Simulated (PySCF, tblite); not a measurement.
# C2H11BSeSi2: geometry, infrared bands and NMR shifts

What infrared bands and NMR shifts should C2H11BSeSi2 (`CB(C)[SiH2][Se][SiH3]`) show?

Programs: tblite 0.8.0 and PySCF 2.14.0, with density-fitted response routines of our own. Each step states its level of theory. These are calculated values for one molecule in the gas phase, unless marked as measured. Atoms count from 0, in the outputs and in this text.

**1. The molecule as given**

17 atoms, charge 0, multiplicity 1; geometry from: force field or distance geometry start.

Bonds of the start (Å): C0–B1 1.58, B1–C2 1.59, B1–Si3 1.94, Si3–Se4 2.26, Se4–Si5 2.29, C0–H6 1.12, C0–H7 1.13, C0–H8 1.09, C2–H9 1.11, C2–H10 1.12, C2–H11 1.11, Si3–H12 1.47, Si3–H13 1.47, Si5–H14 1.47, Si5–H15 1.47, Si5–H16 1.46.

**2. Geometry optimisation with GFN2-xTB**

Job settings and geometry (Å):

```
{"job": {"kind": "relax", "xc": "GFN2-xTB", "basis": "xTB"}, "charge": 0, "multiplicity": 1}
C     -1.851000     1.424700     0.344900
B     -1.527300    -0.123300     0.432400
C     -2.388200    -1.213700    -0.338000
Si     0.326300    -0.633100     0.663300
Se     1.728500     1.103600     1.020400
Si     3.707300     0.477700     0.042500
H     -2.674100     1.561900    -0.401900
H     -2.167100     1.813200     1.353300
H     -0.975100     2.014800     0.062400
H     -2.072700    -2.195400     0.073800
H     -2.069000    -1.166000    -1.409500
H     -3.479100    -1.066400    -0.210500
H      0.731500    -1.256700    -0.601100
H      0.476300    -1.609700     1.757600
H      3.755400    -0.987600     0.167700
H      4.865200     1.089600     0.700500
H      3.606000     0.778600    -1.381200
```

Command:

```
> OMP_NUM_THREADS=1 python probes_run.py task.json out
```

The driver reads the jobs from task.json and runs them one after another.

The program printed:

```text
step      E/eV     max force
  0    -483.64551    1.310
  1    -483.77257    0.936
  2    -483.88954    0.683
  3    -483.91735    0.601
  4    -483.95049    0.365
  5    -483.97233    0.400
  6    -483.99812    0.305
  7    -484.01305    0.275
  8    -484.02544    0.291
  9    -484.03610    0.357
 10    -484.04682    0.294
 11    -484.05463    0.258
 12    -484.05966    0.212
 13    -484.06385    0.228
 14    -484.06878    0.269
 15    -484.07384    0.201
 16    -484.07814    0.178
 17    -484.08209    0.169
 18    -484.08662    0.183
 19    -484.09152    0.213
 20    -484.09550    0.167
 21    -484.09798    0.113
 22    -484.09964    0.112
 23    -484.10135    0.118
 24    -484.10349    0.158
 25    -484.10542    0.132
 26    -484.10658    0.078
 27    -484.10720    0.069
 28    -484.10774    0.064
 29    -484.10834    0.068
 30    -484.10898    0.076
 31    -484.10960    0.071
 32    -484.11020    0.059
 33    -484.11082    0.062
 34    -484.11150    0.068
 35    -484.11206    0.057
 36    -484.11245    0.050
 37    -484.11275    0.053
 38    -484.11308    0.065
 39    -484.11351    0.072
 40    -484.11402    0.062
 41    -484.11451    0.058
 42    -484.11495    0.052
 43    -484.11540    0.073
 44    -484.11587    0.074
 45    -484.11626    0.045
 46    -484.11657    0.042
 47    -484.11690    0.044
 48    -484.11738    0.083
 49    -484.11801    0.100
 50    -484.11859    0.073
 51    -484.11894    0.041
 52    -484.11913    0.031
 53    -484.11932    0.032
 54    -484.11953    0.035
 55    -484.11974    0.035
 56    -484.11993    0.035
 57    -484.12012    0.035
 58    -484.12034    0.044
 59    -484.12055    0.032
 60    -484.12070    0.022
 61    -484.12079    0.021
 62    -484.12090    0.033
 63    -484.12108    0.043
 64    -484.12134    0.047
 65    -484.12162    0.048
 66    -484.12182    0.038
 67    -484.12195    0.028
 68    -484.12206    0.026
 69    -484.12218    0.027
 70    -484.12227    0.025
 71    -484.12234    0.021
 72    -484.12241    0.021
 73    -484.12250    0.026
 74    -484.12263    0.030
 75    -484.12278    0.026
 76    -484.12288    0.021
 77    -484.12295    0.024
 78    -484.12303    0.025
 79    -484.12318    0.037
 80    -484.12350    0.053
 81    -484.12402    0.065
 82    -484.12454    0.054
 83    -484.12489    0.040
 84    -484.12512    0.044
 85    -484.12541    0.053
 86    -484.12588    0.072
 87    -484.12668    0.074
 88    -484.12756    0.056
 89    -484.12818    0.066
 90    -484.12860    0.096
 91    -484.12949    0.091
 92    -484.13097    0.067
 93    -484.13239    0.062
 94    -484.13310    0.068
 95    -484.13382    0.073
 96    -484.13475    0.084
 97    -484.13555    0.057
 98    -484.13633    0.063
 99    -484.13693    0.052
100    -484.13725    0.045
101    -484.13746    0.044
102    -484.13782    0.038
103    -484.13835    0.051
104    -484.13913    0.058
105    -484.13975    0.039
106    -484.13981    0.060
107    -484.13989    0.047
108    -484.14010    0.021
109    -484.14014    0.020
110    -484.14025    0.025
111    -484.14042    0.028
112    -484.14053    0.019
113    -484.14060    0.015
114    -484.14064    0.017
115    -484.14067    0.019
116    -484.14071    0.014
117    -484.14075    0.013
118    -484.14080    0.016
119    -484.14087    0.028
120    -484.14099    0.035
121    -484.14113    0.033
122    -484.14127    0.030
123    -484.14140    0.030
124    -484.14152    0.032
125    -484.14166    0.041
126    -484.14186    0.038
127    -484.14219    0.042
128    -484.14242    0.032
129    -484.14256    0.029
130    -484.14268    0.029
131    -484.14279    0.022
132    -484.14292    0.019
133    -484.14298    0.019
134    -484.14309    0.021
135    -484.14317    0.017
136    -484.14324    0.019
137    -484.14329    0.023
138    -484.14333    0.015
139    -484.14339    0.013
140    -484.14342    0.014
141    -484.14348    0.014
142    -484.14354    0.016
143    -484.14362    0.018
144    -484.14370    0.020
145    -484.14379    0.021
146    -484.14387    0.023
147    -484.14396    0.022
148    -484.14405    0.032
149    -484.14415    0.034
150    -484.14425    0.028
151    -484.14438    0.023
152    -484.14457    0.044
153    -484.14485    0.057
154    -484.14522    0.048
155    -484.14554    0.043
156    -484.14578    0.039
157    -484.14604    0.064
158    -484.14640    0.070
159    -484.14680    0.044
160    -484.14688    0.020
161    -484.14697    0.023
162    -484.14704    0.021
163    -484.14709    0.020
164    -484.14714    0.019
165    -484.14718    0.016
166    -484.14722    0.012
167    -484.14725    0.012
168    -484.14730    0.014
169    -484.14733    0.016
170    -484.14735    0.013
171    -484.14737    0.012
172    -484.14740    0.014
173    -484.14743    0.019
174    -484.14746    0.016
175    -484.14749    0.020
176    -484.14751    0.011
177    -484.14754    0.010
```

Relaxation path: (not every step is listed)

```tsv
step	energy from step 0 (eV)	largest force (eV/Å)
0	0.0000	1.3099
1	-0.1271	0.9355
2	-0.2440	0.6834
3	-0.2718	0.6008
4	-0.3050	0.3648
5	-0.3268	0.3997
6	-0.3526	0.3048
7	-0.3675	0.2748
8	-0.3799	0.2908
24	-0.4580	0.1579
40	-0.4685	0.0615
56	-0.4744	0.0352
72	-0.4769	0.0206
88	-0.4821	0.0563
104	-0.4936	0.0576
120	-0.4955	0.0354
136	-0.4977	0.0189
152	-0.4991	0.0439
168	-0.5018	0.0144
172	-0.5019	0.0136
173	-0.5019	0.0194
174	-0.5020	0.0158
175	-0.5020	0.0195
176	-0.5020	0.0114
177	-0.5020	0.0099
```

Distances of close pairs at the start and the end, largest changes first:

```tsv
bond	before (Å)	after (Å)	change (Å)
Si3–Se4	2.260	2.339	+0.078
B1–Si3	1.936	1.970	+0.034
C0–H7	1.126	1.093	-0.033
C0–H6	1.120	1.088	-0.032
Se4–Si5	2.294	2.264	-0.030
C2–H10	1.119	1.092	-0.027
C2–H9	1.110	1.088	-0.022
C2–H11	1.108	1.088	-0.020
```

The end geometry stands in the next job.

**3. Vibrational analysis with GFN2-xTB**

Job settings and geometry (Å):

```
{"job": {"kind": "ir", "xc": "GFN2-xTB", "basis": "xTB"}, "charge": 0, "multiplicity": 1}
C     -1.915557     1.328441     0.534544
B     -1.490330    -0.110987     0.087950
C     -2.564767    -1.151451    -0.396072
Si     0.408080    -0.635375     0.125344
Se     1.736317     1.287776     0.212494
Si     3.827641     0.421904     0.261453
H     -2.916426     1.631790     0.234271
H     -1.885717     1.371758     1.626190
H     -1.207691     2.090903     0.204253
H     -2.327530    -2.181439    -0.136062
H     -2.590349    -1.119494    -1.487598
H     -3.577896    -0.938741    -0.060306
H      0.958535    -1.368770    -1.028478
H      0.868410    -1.418801     1.285308
H      3.935068    -0.439281     1.433144
H      4.699090     1.582749     0.345435
H      4.036124    -0.338952    -0.965261
```

The program printed:

```text
mode    cm-1     km/mol
  1      18.3      1.98
  2      22.8      0.75
  3      60.0      0.03
  4      62.8      2.36
  5      75.0      1.01
  6      90.4      2.86
  7     111.0      0.86
  8     196.8      3.76
  9     238.9      5.31
 10     293.3      4.19
 11     342.3     42.11
 12     379.9     33.20
 13     413.3     20.13
 14     521.4     39.91
 15     534.5      3.23
 16     535.6     38.59
 17     575.7      6.61
 18     667.0     36.27
 19     678.8    482.03
 20     752.8    675.93
 21     759.3    135.74
 22     774.8    106.77
 23     817.4    323.36
 24     824.6     98.20
 25     840.3      7.17
 26     880.3      4.72
 27    1102.9     78.01
 28    1135.8     84.00
 29    1376.5     55.20
 30    1384.7     18.90
 31    1458.7      5.18
 32    1473.8      6.85
 33    1478.0      6.03
 34    1494.1      1.24
 35    2159.9    319.79
 36    2182.3    154.29
 37    2294.2    309.71
 38    2298.8    204.58
 39    2339.0    227.42
 40    2970.3      7.08
 41    2980.3     16.71
 42    2995.8     25.96
 43    3021.6     17.61
 44    3027.3     13.97
 45    3029.0     54.70
```

The strongest bands and the atoms that carry them (share of the mass-weighted mode):

```tsv
cm⁻¹	km/mol	atoms
679	482.0	H12 45 %, H13 36 %, Si3 10 %
753	675.9	H15 38 %, H14 29 %, H16 25 %
817	323.4	H12 45 %, H13 43 %
2160	319.8	H12 52 %, H13 43 %
2182	154.3	H13 53 %, H12 44 %
2294	309.7	H16 83 %, H14 13 %
2299	204.6	H14 84 %, H16 14 %
2339	227.4	H15 96 %
```

**4. NMR shieldings: PBE0/pcSseg-1**

Same as in step 3 but for these lines:

```diff
@@ -1,2 +1,2 @@
-{"job": {"kind": "ir", "xc": "GFN2-xTB", "basis": "xTB"}, "charge": 0, "multiplicity": 1}
+{"job": {"kind": "nmr", "xc": "PBE0", "basis": "pcSseg-1"}, "charge": 0, "multiplicity": 1}
 C     -1.915557     1.328441     0.534544
```

Level: GIAO PBE0/pcSseg-1 NMR shielding, non-relativistic, gas phase.

The program printed:

```text
coarse grid: 62888 points
cycle   1  E = -3087.2400534465  dE = -8.329e-01  |g| = 7.580e-01  |ddm| = 3.720e+00
cycle   2  E = -3087.2416573088  dE = -1.604e-03  |g| = 5.222e-01  |ddm| = 8.568e-01
cycle   3  E = -3087.2940562331  dE = -5.240e-02  |g| = 1.263e-01  |ddm| = 5.558e-01
cycle   4  E = -3087.2982699246  dE = -4.214e-03  |g| = 2.497e-02  |ddm| = 1.386e-01
cycle   5  E = -3087.2983393804  dE = -6.946e-05  |g| = 3.585e-03  |ddm| = 2.069e-02
cycle   6  E = -3087.2983418830  dE = -2.503e-06  |g| = 1.267e-03  |ddm| = 6.495e-03
final grid: 129648 points
cycle   7  E = -3087.2984090215  dE =  1.681e-07  |g| = 1.654e-03  |ddm| = 4.785e-03
cycle   8  E = -3087.2984086097  dE =  4.118e-07  |g| = 2.175e-03  |ddm| = 5.249e-03
cycle   9  E = -3087.2984097817  dE = -1.172e-06  |g| = 9.018e-05  |ddm| = 2.795e-03
cycle  10  E = -3087.2984097836  dE = -1.926e-09  |g| = 1.058e-05  |ddm| = 1.094e-04
cycle  11  E = -3087.2984097836  dE = -2.410e-11  |g| = 2.656e-06  |ddm| = 1.344e-05
converged SCF energy = -3087.2984097836

GIAO shielding tensors (ppm)
atom      isotropic    diamagn.    paramagn.     s11        s22        s33       span
  0 C      162.086     254.032     -91.947    132.818    172.592    180.847     48.029
  1 B       -6.488     195.202    -201.690    -75.731    -71.182    127.448    203.179
  2 C      163.332     252.561     -89.229    133.821    172.366    183.808     49.988
  3 Si     410.730     881.787    -471.056    345.102    396.294    490.794    145.692
  4 Se    2477.101    3005.841    -528.739   2303.055   2498.854   2629.396    326.341
  5 Si     410.114     879.812    -469.699    374.705    396.611    459.025     84.320
  6 H       30.016      30.392      -0.377     26.304     28.764     34.979      8.675
  7 H       30.564      30.744      -0.180     25.618     30.517     35.558      9.940
  8 H       29.429      32.698      -3.270     23.401     30.013     34.872     11.471
  9 H       29.912      30.717      -0.805     25.762     29.823     34.151      8.390
 10 H       30.682      30.102       0.580     27.025     29.175     35.846      8.821
 11 H       29.936      29.441       0.495     26.144     29.067     34.596      8.452
 12 H       26.852      30.796      -3.944     21.769     25.732     33.055     11.286
 13 H       26.806      30.504      -3.697     22.167     25.559     32.693     10.526
 14 H       26.999      28.702      -1.703     22.545     24.753     33.699     11.154
 15 H       27.035      28.436      -1.401     22.550     24.563     33.993     11.443
 16 H       27.012      28.770      -1.758     22.484     24.727     33.826     11.342
```

Run time: 68 s. Hardware: 1 thread of Arm Neoverse N1, shared host; peak memory 0.87 GiB.

The references, computed at this level on geometries of the same kind, shield at (ppm): 1H TMS 31.72, 13C TMS 186.9, 29Si TMS 349.2, 11B BF3·OEt2 100.1, 77Se Me2Se 1758. Their shielding less the atom's gives the shift. The references are single molecules in the gas phase. Atoms listed in one row are averaged.

```tsv
atoms	environment	σ (ppm)	δ (ppm)
C0, C2	methyl carbon bonded to B	162.7	24.2
H12, H13	hydrogen on a silicon bonded to B, Se	26.83	4.89
H14, H15, H16	hydrogen on a silicon bonded to Se	27.02	4.70
H6, H7, H8, H9, H10, H11	hydrogen on a methyl carbon bonded to B	30.09	1.63
B1	boron bonded to 2 C, Si	-6.5	106.6
Si5	silicon bonded to Se, 3 H	410.1	-61.0
Si3	silicon bonded to B, Se, 2 H	410.7	-61.6
Se4	selenium bonded to 2 Si	2477	-719
```

The run also stored atomic charges by several schemes (e):

```tsv
atoms	Mulliken	IAO	Hirshfeld	ESP fit
C0, C2	-0.51	-0.56	-0.19	-0.81
B1	0.09	0.11	0.15	0.81
Si3	0.52	0.46	0.22	-0.17
Se4	-0.66	-0.37	-0.16	-0.36
Si5	0.52	0.50	0.27	0.34
```

Mayer bond orders: C0–B1 1.09, B1–C2 1.07, B1–Si3 0.93, Si3–Se4 0.90, Se4–Si5 0.95.

**5. Outcome**

```
                                                               quantity                 value
                              strongest single infrared mode (GFN2-xTB)  753 cm⁻¹, 676 km/mol
                                           zero-point energy (GFN2-xTB)         73.9 kcal/mol
13C shifts against TMS (PBE0/pcSseg-1, means over atoms taken as alike)              24.2 ppm
 1H shifts against TMS (PBE0/pcSseg-1, means over atoms taken as alike)  4.89, 4.70, 1.63 ppm
                            11B shifts against BF3·OEt2 (PBE0/pcSseg-1)             106.6 ppm
                                29Si shifts against TMS (PBE0/pcSseg-1)      -61.0, -61.6 ppm
                              77Se shifts against Me2Se (PBE0/pcSseg-1)              -719 ppm
```

What this shows: Relaxing lowered the energy by 0.502 eV in 177 steps; the close pair that moved most is Si3–Se4, from 2.260 to 2.339 Å. All 45 modes are real, so the xTB geometry is a minimum. The strongest single mode, at 753 cm⁻¹, has its largest shares on H15, H14 and H16 (the list is cut at 3 atoms). GFN2-xTB is a fitted tight-binding method: band positions and strengths are rough. Its intensities can rank the bands wrongly. At PBE0/pcSseg-1: The widest tensor belongs to Se4: span 326 ppm, with a paramagnetic part of -529 ppm. Spin-orbit coupling is left out, which matters for shieldings and couplings at and beside the heavy atoms.
